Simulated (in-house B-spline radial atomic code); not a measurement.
# Ds⁵⁴⁺: excited configurations in jj coupling

Wanted: excitation energies of Ds⁵⁴⁺ as differences of total energies (ΔSCF).

Program: in-house B-spline radial atomic code version 1. Level of theory: Dirac-Hartree-Fock, average of configuration, Fermi nucleus, basis-set limit. These are calculated values, not measurements, unless marked.

## 1. The system

- element: darmstadtium (Z = 110)
- charge: +54
- electrons: 56
- configuration: 1s2 2s2 2p6 3s2 3p6 3d10 4s2 4p6 4d10 4f-6 4f+4
- Hamiltonian: Dirac-Coulomb
- nucleus: Fermi, rms radius 6.052 fm

In configurations, a minus sign after the shell means j = l − 1/2 and a plus sign j = l + 1/2; the count of electrons follows.

The configuration is taken from the isoelectronic series, and need not be the lowest at this charge.

The run's settings:

```ini
Z = 110
electrons = 56.0
configuration = 1s2 2s2 2p6 3s2 3p6 3d10 4s2 4p6 4d10 4f-6 4f+4
hamiltonian = dirac
method = hf
spin_polarised = False
nucleus = fermi
rms_radius = 6.0522139476378785
mass_number = 282
atomic_mass = 282.166174
speed_of_light = 137.035999084
```

This reference run was done before. Its total energy is -43105.510567 hartree, and its levels are (the highest eight at most):

| orbital | occupation | energy (eV) | <r> (bohr) |
| --- | --- | --- | --- |
| 3d5/2 | 6 | -8356.82 | 0.1124 |
| 4s1/2 | 2 | -5144.33 | 0.2316 |
| 4p1/2 | 2 | -4911.71 | 0.2268 |
| 4p3/2 | 4 | -4177.15 | 0.2637 |
| 4d3/2 | 4 | -3821.29 | 0.2531 |
| 4d5/2 | 6 | -3683.42 | 0.2632 |
| 4f5/2 | 6 | -3240.07 | 0.2387 |
| 4f7/2 | 4 | -3196.97 | 0.2433 |

## 2. Run with 1s2 2s2 2p6 3s2 3p6 3d10 4s2 4p6 4d-4 4d+5 4f-3 4f+7 7p+1

The settings differ from step 1 so:

```diff
@@ -2,3 +2,3 @@
 electrons = 56.0
-configuration = 1s2 2s2 2p6 3s2 3p6 3d10 4s2 4p6 4d10 4f-6 4f+4
+configuration = 1s2 2s2 2p6 3s2 3p6 3d10 4s2 4p6 4d-4 4d+5 4f-3 4f+7 7p+1
 hamiltonian = dirac
```

The program writes no log. Results of the run, from its result record (rounded, main fields):

```text
status: converged
scf [iteration, energy, orbital gradient]:
  - [1, -42808.1500613, 9.59]
  - [2, -42994.0464767, 1.94]
  - [3, -43003.1106275, 0.736]
  - [4, -43004.4715299, 0.281]
  - [5, -43004.6922002, 0.0715]
  - [6, -43004.7056965, 0.00139]
  - [7, -43004.7057009, 9.51e-06]
  - [8, -43004.7057009, 3.23e-07]
energy [hartree]: {"total": -43004.7057009, "kinetic": 60745.3009171, "nuclear": -112856.193895, "coulomb": 9644.2826156, "exact_exchange": -538.095338876}
breit [hartree]: {"gaunt": 80.57266, "retardation": -8.108745, "frequency_dependence": -2.343445}
qed [hartree]: {"self_energy": 78.35928, "uehling": -26.98842, "wichmann_kroll": 1.688163}
recoil [hartree]: 0.04252684
total_with_corrections [hartree]: -42881.483682
orbitals [hartree, bohr; first row names the columns]:
  - ["name", "occ", "eps", "<r>"]
  - ["1s1/2", 2.0, -6829.5044, 0.010167]
  - ["2s1/2", 2.0, -1458.8095, 0.041688]
  - ["2p1/2", 2.0, -1420.2858, 0.03257]
  - ["2p3/2", 4.0, -1060.0293, 0.045543]
  - ["3s1/2", 2.0, -459.33419, 0.10979]
  - ["3p1/2", 2.0, -441.16014, 0.10172]
  - ["3p3/2", 4.0, -353.06357, 0.12436]
  - ["3d3/2", 4.0, -325.34085, 0.10608]
  - ["3d5/2", 6.0, -310.15151, 0.11253]
  - ["4s1/2", 2.0, -191.17221, 0.23104]
  - ["4p1/2", 2.0, -182.40825, 0.22627]
  - ["4p3/2", 4.0, -155.49429, 0.2627]
  - ["4d3/2", 4.0, -142.01048, 0.25228]
  - ["4d5/2", 5.0, -137.7113, 0.26158]
  - ["4f5/2", 3.0, -121.05162, 0.23738]
  - ["4f7/2", 7.0, -119.68383, 0.2416]
  - ["7p3/2", 1.0, -39.008104, 1.0439]
sum_r [bohr^k]: {"-1": 1026.703, "1": 10.10067, "2": 3.391574}
energy_minus_base [hartree]: 100.804866
energy_minus_base_with_corrections [hartree]: 100.614616
```

It took 1.2 s on 1 thread, shared host.

energy_minus_base is the energy less that of the reference run.

## 3. Configuration 1s2 2s2 2p6 3s2 3p6 3d10 4s2 4p6 4d10 4f-2 4f+8

The settings differ from step 2 so:

```diff
@@ -2,3 +2,3 @@
 electrons = 56.0
-configuration = 1s2 2s2 2p6 3s2 3p6 3d10 4s2 4p6 4d-4 4d+5 4f-3 4f+7 7p+1
+configuration = 1s2 2s2 2p6 3s2 3p6 3d10 4s2 4p6 4d10 4f-2 4f+8
 hamiltonian = dirac
```

Result record:

```text
status: converged
scf [iteration, energy, orbital gradient]:
  - [1, -42907.9327351, 8.45]
  - [2, -43089.5695306, 1.92]
  - [3, -43098.600181, 0.749]
  - [4, -43099.9469761, 0.29]
  - [5, -43100.1638173, 0.065]
  - [6, -43100.1772645, 0.00126]
  - [7, -43100.1772679, 7.11e-06]
  - [8, -43100.1772679, 6.14e-07]
energy [hartree]: {"total": -43100.1772679, "kinetic": 60834.6354533, "nuclear": -113168.448207, "coulomb": 9781.58832388, "exact_exchange": -547.952838216}
breit [hartree]: {"gaunt": 80.68127, "retardation": -8.128917, "frequency_dependence": -2.341393}
qed [hartree]: {"self_energy": 78.3547, "uehling": -26.98489, "wichmann_kroll": 1.687934}
recoil [hartree]: 0.04252135
total_with_corrections [hartree]: -42976.866048
orbitals [hartree, bohr; first row names the columns]:
  - ["name", "occ", "eps", "<r>"]
  - ["1s1/2", 2.0, -6826.6199, 0.010167]
  - ["2s1/2", 2.0, -1455.9367, 0.041691]
  - ["2p1/2", 2.0, -1417.3741, 0.032571]
  - ["2p3/2", 4.0, -1057.1985, 0.04555]
  - ["3s1/2", 2.0, -456.76179, 0.10983]
  - ["3p1/2", 2.0, -438.48789, 0.10174]
  - ["3p3/2", 4.0, -350.59487, 0.12445]
  - ["3d3/2", 4.0, -322.59709, 0.10611]
  - ["3d5/2", 6.0, -307.7242, 0.11252]
  - ["4s1/2", 2.0, -189.15322, 0.23155]
  - ["4p1/2", 2.0, -180.19799, 0.22682]
  - ["4p3/2", 4.0, -153.74628, 0.26346]
  - ["4d3/2", 4.0, -139.83268, 0.25338]
  - ["4d5/2", 6.0, -135.87534, 0.26269]
  - ["4f5/2", 2.0, -118.90523, 0.23865]
  - ["4f7/2", 8.0, -117.77413, 0.2429]
sum_r [bohr^k]: {"-1": 1029.541, "1": 9.352437, "2": 2.272808}
energy_minus_base [hartree]: 5.33329911
energy_minus_base_with_corrections [hartree]: 5.23224997
```

Wall time 1.1 s (1 thread, shared host).

Radial density 4πr²n(r) and radial functions P(r) = rR(r):

| r (bohr) | 4πr²n | 4d5/2 | 4f7/2 |
| --- | --- | --- | --- |
| 0.000931 | 60.73 | 0.0001 | 0.0000 |
| 0.00134 | 86.95 | 0.0002 | 0.0000 |
| 0.00193 | 119.1 | 0.0005 | 0.0000 |
| 0.00277 | 153.4 | 0.0015 | 0.0000 |
| 0.00398 | 182.5 | 0.0040 | 0.0000 |
| 0.00572 | 195.5 | 0.0107 | 0.0001 |
| 0.00822 | 186.1 | 0.0279 | 0.0005 |
| 0.0118 | 166.8 | 0.0699 | 0.0019 |
| 0.0170 | 169.6 | 0.1669 | 0.0070 |
| 0.0244 | 205.0 | 0.3646 | 0.0238 |
| 0.0351 | 218.3 | 0.7109 | 0.0764 |
| 0.0505 | 184.9 | 1.1591 | 0.2209 |
| 0.0726 | 199.4 | 1.4062 | 0.5539 |
| 0.104 | 209.6 | 0.8965 | 1.1441 |
| 0.150 | 138.4 | -0.6149 | 1.8645 |
| 0.216 | 146.9 | -2.0516 | 2.1731 |
| 0.310 | 91.57 | -1.9483 | 1.6351 |
| 0.446 | 13.13 | -0.7896 | 0.6703 |
| 0.641 | 0.2772 | -0.1139 | 0.1146 |
| 0.922 | 0.0004279 | -0.0039 | 0.0054 |

Clear maxima of the radial density (full grid of the record): 0.0057, 0.029, 0.087, 0.22 bohr.

## 4. Configuration 1s2 2s2 2p6 3s2 3p6 3d10 4s2 4p6 4d10 4f-3 4f+7

The settings differ from step 3 so:

```diff
@@ -2,3 +2,3 @@
 electrons = 56.0
-configuration = 1s2 2s2 2p6 3s2 3p6 3d10 4s2 4p6 4d10 4f-2 4f+8
+configuration = 1s2 2s2 2p6 3s2 3p6 3d10 4s2 4p6 4d10 4f-3 4f+7
 hamiltonian = dirac
```

Result record:

```text
status: converged
scf [iteration, energy, orbital gradient]:
  - [1, -42908.9049509, 8.45]
  - [2, -43090.4726899, 1.85]
  - [3, -43099.7340498, 0.694]
  - [4, -43101.108446, 0.268]
  - [5, -43101.3277425, 0.0657]
  - [6, -43101.3416765, 0.00127]
  - [7, -43101.3416803, 7.97e-06]
  - [8, -43101.3416803, 2.97e-07]
energy [hartree]: {"total": -43101.3416803, "kinetic": 60838.322079, "nuclear": -113175.844254, "coulomb": 9781.72465995, "exact_exchange": -545.544165266}
breit [hartree]: {"gaunt": 80.6959, "retardation": -8.128934, "frequency_dependence": -2.340569}
qed [hartree]: {"self_energy": 78.34975, "uehling": -26.98471, "wichmann_kroll": 1.687922}
recoil [hartree]: 0.04251801
total_with_corrections [hartree]: -42978.0197995
orbitals [hartree, bohr; first row names the columns]:
  - ["name", "occ", "eps", "<r>"]
  - ["1s1/2", 2.0, -6826.5507, 0.010167]
  - ["2s1/2", 2.0, -1455.8645, 0.041691]
  - ["2p1/2", 2.0, -1417.3043, 0.032571]
  - ["2p3/2", 4.0, -1057.1238, 0.045549]
  - ["3s1/2", 2.0, -456.70267, 0.10984]
  - ["3p1/2", 2.0, -438.48729, 0.10176]
  - ["3p3/2", 4.0, -350.49803, 0.12445]
  - ["3d3/2", 4.0, -322.66673, 0.10617]
  - ["3d5/2", 6.0, -307.5723, 0.11249]
  - ["4s1/2", 2.0, -189.12906, 0.23157]
  - ["4p1/2", 2.0, -180.27555, 0.22683]
  - ["4p3/2", 4.0, -153.68775, 0.26351]
  - ["4d3/2", 4.0, -139.98341, 0.2533]
  - ["4d5/2", 6.0, -135.74854, 0.26281]
  - ["4f5/2", 3.0, -118.94799, 0.23865]
  - ["4f7/2", 7.0, -117.70361, 0.24299]
sum_r [bohr^k]: {"-1": 1029.608, "1": 9.349471, "2": 2.271347}
energy_minus_base [hartree]: 4.16888668
energy_minus_base_with_corrections [hartree]: 4.07849846
```

Wall time 1 s (1 thread, shared host).

## 5. The excitation energies

| net move | configuration | energy above the reference (eV) | with Breit, QED, recoil (eV) | largest <r> (bohr) |
| --- | --- | --- | --- | --- |
| 3×4f5/2 → 3×4f7/2 | 1s2 2s2 2p6 3s2 3p6 3d10 4s2 4p6 4d10 4f-3 4f+7 | 113.44 | 110.98 | 0.264 |
| 4×4f5/2 → 4×4f7/2 | 1s2 2s2 2p6 3s2 3p6 3d10 4s2 4p6 4d10 4f-2 4f+8 | 145.13 | 142.38 | 0.263 |
| 4d5/2, 3×4f5/2 → 3×4f7/2, 7p3/2 | 1s2 2s2 2p6 3s2 3p6 3d10 4s2 4p6 4d-4 4d+5 4f-3 4f+7 7p+1 | 2743.04 | 2737.86 | 1.04 |

What this shows: The lowest of them is 3×4f5/2 → 3×4f7/2 at 113.44 eV and the highest 4d5/2, 3×4f5/2 → 3×4f7/2, 7p3/2 at 2743.04 eV. These are averages over configurations, without correlation, not spectroscopic levels.
